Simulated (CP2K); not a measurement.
# C3H7FOSi (SMILES O[Si@@H]1CC[C@@H]1F): MNDOD

Aim: the vertical ionisation energy of C3H7FOSi at MNDOD, from 2 runs. 

The results are computed with CP2K 2026.2.

2 further runs of the same task are left out: 1 that didn't finish, 1 set aside as unsound or not needed.

**1. Starting point**

C3H7FOSi: 13 atoms, total charge 0, spin state singlet. SMILES: `O[Si@@H]1CC[C@@H]1F`. The coordinates come from a GFN2-xTB relaxation. This is one conformer, not always the lowest.

Bond lengths: O1–Si2 1.620 Å, Si2–C3 1.915 Å, C3–C4 1.546 Å, Si2–C5 1.934 Å, C4–C5 1.539 Å, C5–F6 1.395 Å, O1–H7 0.956 Å, Si2–H8 1.450 Å, C3–H9 1.087 Å, C3–H10 1.089 Å, C4–H11 1.089 Å, C4–H12 1.088 Å, C5–H13 1.091 Å. Some angles: O1–Si2–C3 119.4°, O1–Si2–C5 115.0°, C3–Si2–C5 75.9°, Si2–C3–C4 92.1°, C3–C4–C5 100.3°, Si2–C5–C4 91.6°, Si2–C5–F6 113.2°, C4–C5–F6 111.4°, O1–Si2–H8 104.3°, C3–Si2–H8 121.3°.

**2. Energy and forces at MNDOD**

run.py

```python
import numpy as np
from ase import Atoms
from ase.calculators.cp2k import CP2K

atoms = Atoms(['O', 'Si', 'C', 'C', 'C', 'F', 'H', 'H', 'H', 'H', 'H', 'H', 'H'],
              positions=[(-1.030940, 1.000600, 1.960150),
                         (-0.433550, -0.259950, 1.136600),
                         (1.259090, -0.089470, 0.256270),
                         (0.601940, -0.147220, -1.141990),
                         (-0.877910, -0.290510, -0.745920),
                         (-1.623290, 0.816340, -1.152490),
                         (-1.251580, 1.819430, 1.519130),
                         (-0.736320, -1.407690, 1.969410),
                         (1.966350, -0.900170, 0.413750),
                         (1.800370, 0.839070, 0.429380),
                         (0.757890, 0.763090, -1.718660),
                         (0.947620, -0.992440, -1.733780),
                         (-1.379660, -1.151070, -1.191860)])
atoms.set_cell([19.6, 19.2, 19.7])
atoms.center()
template = """
&FORCE_EVAL
  METHOD QS
  &DFT
    # Quickstep
    &QS
      METHOD MNDOD
      EPS_DEFAULT 1.0E-10
      &SE
        &COULOMB
          CUTOFF [angstrom] 50
          RC_RANGE [angstrom] 0
        &END COULOMB
        &EXCHANGE
          CUTOFF [angstrom] 50
          RC_RANGE [angstrom] 0
        &END EXCHANGE
      &END SE
    &END QS
    # no periodic images
    &POISSON
      PERIODIC NONE
      POISSON_SOLVER ANALYTIC
    &END POISSON
    &SCF
      SCF_GUESS ATOMIC
      EPS_SCF 1.0E-06
      MAX_SCF 80
      ADDED_MOS 4
      &DIAGONALIZATION
        ALGORITHM STANDARD
      &END DIAGONALIZATION
      &MIXING
        METHOD DIRECT_P_MIXING
        ALPHA 0.4
      &END MIXING
    &END SCF
    &PRINT
      &MOMENTS
        PERIODIC F
        REFERENCE COM
        MAX_MOMENT 1
      &END MOMENTS
      &MO ON
        ENERGIES T
        OCCUPATION_NUMBERS T
        NDIGITS 6
        &EACH
          QS_SCF 0
        &END EACH
        ADD_LAST NUMERIC
      &END MO
      &HIRSHFELD OFF
      &END HIRSHFELD
    &END PRINT
  &END DFT
  # atoms, cell and kinds
  &SUBSYS
  &END SUBSYS
&END FORCE_EVAL
"""
calc = CP2K(command="cp2k.psmp -s", label="qs", inp=template, basis_set=None, basis_set_file=None, potential_file=None, pseudo_potential=None, xc=None, cutoff=None, max_scf=None, charge=None, uks=False,
            force_eval_method=None, print_level="LOW", poisson_solver=None, stress_tensor=False)
atoms.calc = calc
e = atoms.get_potential_energy()
f = atoms.get_forces()
print(f"energy = {e:.6f} eV")
print("forces (eV/angstrom):")
for s, v in zip(atoms.get_chemical_symbols(), f):
    print(f"{s:2s} {v[0]:10.5f} {v[1]:10.5f} {v[2]:10.5f}")
```

Run with:

```console
$ OMP_NUM_THREADS=1 python run.py
```

The program printed:

```text
energy = -1372.545099 eV
forces (eV/angstrom):
O    -1.26918    3.06137    1.23701
Si    1.01277   -3.07291   -0.90480
C    -0.33621   -0.26859    0.43297
C     0.58097    0.03689    0.23076
C    -2.43537    1.87312   -0.62907
F     0.50050   -1.00923    0.69617
H    -0.06415    0.14939    0.57040
H     0.39882    0.33620   -0.65508
H     0.64317   -0.76291    0.21082
H     0.42092    0.82907    0.22444
H     0.48985    0.68528   -0.61161
H     0.34984   -0.64808   -0.54375
H    -0.29192   -1.20962   -0.25826
```

qs.out:

```text
CP2K| version string:                                       CP2K version 2026.2
 CP2K| Input file name                                                    qs.inp

 GLOBAL| Basis set file name                                           BASIS_SET
 GLOBAL| Potential file name                                           POTENTIAL
 GLOBAL| Coordinate file name                                      __STD_INPUT__
 GLOBAL| Method name                                                        CP2K
 GLOBAL| Project name                                                         qs
 GLOBAL| Run type                                                   ENERGY_FORCE
 GLOBAL| FFT library                                                       FFTW3
 GLOBAL| Diagonalization library                                       ScaLAPACK
 GLOBAL| Global print level                                                  LOW
 GLOBAL| Total number of message passing processes                             1
 GLOBAL| Number of threads for this process                                    1
 GLOBAL| CPU model name           Intel(R) Xeon(R) Platinum 8259CL CPU @ 2.50GHz

 GENERATE|  Preliminary Number of Bonds generated:                             0
 GENERATE|  Achieved consistency in connectivity generation.

 *** WARNING in qs_kind_types.F:2264 :: Information provided in the input ***
 *** file regarding BASIS for KIND <O> will be ignored!                   ***

 *** WARNING in qs_kind_types.F:2264 :: Information provided in the input ***
 *** file regarding BASIS for KIND <Si> will be ignored!                  ***

 *** WARNING in qs_kind_types.F:2264 :: Information provided in the input ***
 *** file regarding BASIS for KIND <C> will be ignored!                   ***

 *** WARNING in qs_kind_types.F:2264 :: Information provided in the input ***
 *** file regarding BASIS for KIND <F> will be ignored!                   ***

 *** WARNING in qs_kind_types.F:2264 :: Information provided in the input ***
[... 55 lines left out ...]
  Step     Update method      Time    Convergence         Total energy    Change
[... 19 lines left out ...]
  *** SCF run converged in    17 steps ***
[... 6 lines left out ...]
  Total energy [eV]:                                        -1372.54509925676007
[... 2 lines left out ...]
  Heat of formation [kcal/mol]:                              -119.59571422137921
[... 13 lines left out ...]
 SE_DIPOLE| Dipole type                                             non-periodic
 SE_DIPOLE| Moment [a.u.]          -0.42902591      -0.02667186      -0.12204665
 SE_DIPOLE| Moment [Debye]         -1.09047500      -0.06779310      -0.31021162
 SE_DIPOLE| Derivative [a.u.]       0.00000000       0.00000000       0.00000000

 ENERGY| Total FORCE_EVAL ( QS ) energy [hartree]            -50.440106482348781

 -------------------------------------------------------------------------------
 -                                                                             -
 -                                T I M I N G                                  -
 -                                                                             -
 -------------------------------------------------------------------------------
 SUBROUTINE                       CALLS  ASD         SELF TIME        TOTAL TIME
                                MAXIMUM       AVERAGE  MAXIMUM  AVERAGE  MAXIMUM
 CP2K                                 1  1.0    0.064    0.064    0.181    0.181
 qs_forces                            1  2.0    0.000    0.000    0.091    0.091
 qs_energies                          1  3.0    0.000    0.000    0.083    0.083
 scf_env_do_scf                       1  4.0    0.000    0.000    0.078    0.078
 scf_env_do_scf_inner_loop           17  5.0    0.001    0.001    0.078    0.078
 qs_scf_new_mos                      17  6.0    0.000    0.000    0.055    0.055
 calculate_dm_sparse                 17  7.0    0.000    0.000    0.029    0.029
 cp_dbcsr_plus_fm_fm_t               17  8.0    0.000    0.000    0.029    0.029
 rebuild_ks_matrix                   18  6.8    0.000    0.000    0.022    0.022
 build_se_fock_matrix                18  7.8    0.001    0.001    0.022    0.022
 dbcsr_multiply_generic              17  9.0    0.001    0.001    0.021    0.021
 qs_ks_update_qs_env                 17  6.0    0.000    0.000    0.019    0.019
 build_fock_matrix_coulomb           18  8.8    0.007    0.007    0.014    0.014
 read_input                           1  2.0    0.008    0.008    0.013    0.013
 make_m2s                            34 10.0    0.001    0.001    0.012    0.012
 -------------------------------------------------------------------------------

 -------------------------------------------------------------------------------
```

Wall time 2.1 s (1 thread of Intel Xeon Platinum 8259CL at 2.50GHz (Skylake/Cascade Lake), shared host); peak memory 0.19 GiB.

**3. The doublet cation**

Changes to run.py since step 2:

```diff
@@ -20,3 +20,3 @@
 atoms.center()
-template = """
+inp = """
 &FORCE_EVAL
@@ -24,3 +24,5 @@
   &DFT
-    # Quickstep
+    CHARGE 1
+    MULTIPLICITY 2
+    SPIN_POLARIZED T
     &QS
@@ -39,3 +41,2 @@
     &END QS
-    # no periodic images
     &POISSON
@@ -47,4 +48,3 @@
       EPS_SCF 1.0E-06
-      MAX_SCF 80
-      ADDED_MOS 4
+      MAX_SCF 100
       &DIAGONALIZATION
@@ -76,3 +76,2 @@
   &END DFT
-  # atoms, cell and kinds
   &SUBSYS
@@ -81,3 +80,3 @@
 """
-calc = CP2K(command="cp2k.psmp -s", label="qs", inp=template, basis_set=None, basis_set_file=None, potential_file=None, pseudo_potential=None, xc=None, cutoff=None, max_scf=None, charge=None, uks=False,
+calc = CP2K(command="cp2k.psmp -s", label="run", inp=inp, basis_set=None, basis_set_file=None, potential_file=None, pseudo_potential=None, xc=None, cutoff=None, max_scf=None, charge=None, uks=False,
             force_eval_method=None, print_level="LOW", poisson_solver=None, stress_tensor=False)
```

Run with:

```console
$ OMP_NUM_THREADS=1 python run.py
```

The program printed:

```text
energy = -1361.925164 eV
forces (eV/angstrom):
O    -1.21448    2.04910   -0.09632
Si    2.20151   -2.62917    4.68644
C    -0.83385   -0.25011   -0.15760
C     0.93083    0.27986    0.38897
C    -3.23030    4.21366   -6.49542
F     1.57492   -2.71494    1.81897
H    -0.11350    0.64706    0.86727
H     0.18844    0.27948   -1.05784
H     0.54100   -0.93864    0.37407
H     0.30084    0.96589    0.35851
H     0.40088    0.77297   -0.65492
H     0.19212   -0.80775   -0.59629
H    -0.93841   -1.86742    0.56416
```

run.out:

```text
CP2K| version string:                                       CP2K version 2026.2
 CP2K| Input file name                                                   run.inp

 GLOBAL| Basis set file name                                           BASIS_SET
 GLOBAL| Potential file name                                           POTENTIAL
 GLOBAL| Coordinate file name                                      __STD_INPUT__
 GLOBAL| Method name                                                        CP2K
 GLOBAL| Project name                                                        run
 GLOBAL| Run type                                                   ENERGY_FORCE
 GLOBAL| FFT library                                                       FFTW3
 GLOBAL| Diagonalization library                                       ScaLAPACK
 GLOBAL| Global print level                                                  LOW
 GLOBAL| Total number of message passing processes                             1
 GLOBAL| Number of threads for this process                                    1
 GLOBAL| CPU model name           Intel(R) Xeon(R) Platinum 8259CL CPU @ 2.50GHz

 GENERATE|  Preliminary Number of Bonds generated:                             0
 GENERATE|  Achieved consistency in connectivity generation.

 *** WARNING in qs_kind_types.F:2264 :: Information provided in the input ***
 *** file regarding BASIS for KIND <O> will be ignored!                   ***

 *** WARNING in qs_kind_types.F:2264 :: Information provided in the input ***
 *** file regarding BASIS for KIND <Si> will be ignored!                  ***

 *** WARNING in qs_kind_types.F:2264 :: Information provided in the input ***
 *** file regarding BASIS for KIND <C> will be ignored!                   ***

 *** WARNING in qs_kind_types.F:2264 :: Information provided in the input ***
 *** file regarding BASIS for KIND <F> will be ignored!                   ***

 *** WARNING in qs_kind_types.F:2264 :: Information provided in the input ***
[... 62 lines left out ...]
  Step     Update method      Time    Convergence         Total energy    Change
[... 34 lines left out ...]
  *** SCF run converged in    32 steps ***
[... 6 lines left out ...]
  Total energy [eV]:                                        -1361.92516434159870
[... 2 lines left out ...]
  Heat of formation [kcal/mol]:                               125.30582226485609
[... 23 lines left out ...]
 SE_DIPOLE| Dipole type                                             non-periodic
 SE_DIPOLE| Moment [a.u.]          -0.34660224       0.50565458       0.49784439
 SE_DIPOLE| Moment [Debye]         -0.88097495       1.28524561       1.26539410
 SE_DIPOLE| Derivative [a.u.]       0.00000000       0.00000000       0.00000000

 ENERGY| Total FORCE_EVAL ( QS ) energy [hartree]            -50.049831038397457

 -------------------------------------------------------------------------------
 -                                                                             -
 -                                T I M I N G                                  -
 -                                                                             -
 -------------------------------------------------------------------------------
 SUBROUTINE                       CALLS  ASD         SELF TIME        TOTAL TIME
                                MAXIMUM       AVERAGE  MAXIMUM  AVERAGE  MAXIMUM
 CP2K                                 1  1.0    0.087    0.087    0.397    0.397
 qs_forces                            1  2.0    0.000    0.000    0.280    0.280
 qs_energies                          1  3.0    0.000    0.000    0.267    0.267
 scf_env_do_scf                       1  4.0    0.000    0.000    0.262    0.262
 scf_env_do_scf_inner_loop           32  5.0    0.003    0.003    0.262    0.262
 qs_scf_new_mos                      32  6.0    0.001    0.001    0.184    0.184
 calculate_dm_sparse                 64  7.0    0.000    0.000    0.087    0.087
 cp_dbcsr_plus_fm_fm_t               64  8.0    0.001    0.001    0.086    0.086
 rebuild_ks_matrix                   33  6.9    0.000    0.000    0.073    0.073
 build_se_fock_matrix                33  7.9    0.001    0.001    0.073    0.073
 qs_ks_update_qs_env                 32  6.0    0.000    0.000    0.068    0.068
 dbcsr_multiply_generic              64  9.0    0.004    0.004    0.068    0.068
 build_fock_matrix_coulomb           33  8.9    0.021    0.021    0.048    0.048
 eigensolver_simple                  64  7.0    0.004    0.004    0.043    0.043
 cp_fm_syevd                         64  8.0    0.000    0.000    0.038    0.038
 -------------------------------------------------------------------------------

 -------------------------------------------------------------------------------
```

Wall time 2.4 s (1 thread of Intel Xeon Platinum 8259CL at 2.50GHz (Skylake/Cascade Lake), shared host); peak memory 0.19 GiB.

**4. Summary of results**

Level: MNDOD.

| quantity | value |
| --- | --- |
| singlet C3H7FOSi: total energy | -50.44011 Eh |
| singlet C3H7FOSi: dipole moment | 1.14 D |
| singlet C3H7FOSi: HOMO energy | -11.08 eV |
| singlet C3H7FOSi: LUMO energy | 1.44 eV |
| singlet C3H7FOSi: HOMO–LUMO gap | 12.52 eV |
| singlet C3H7FOSi: heat of formation | -119.6 kcal/mol |
| doublet cation: total energy | -50.04983 Eh |
| doublet cation: HOMO energy (highest over α and β) | -16.86 eV |
| doublet cation: heat of formation | 125.3 kcal/mol |
| vertical ionisation energy (to the doublet cation) | 10.620 eV |

In words: The vertical ionisation energy comes to 10.62 eV (245 kcal/mol).
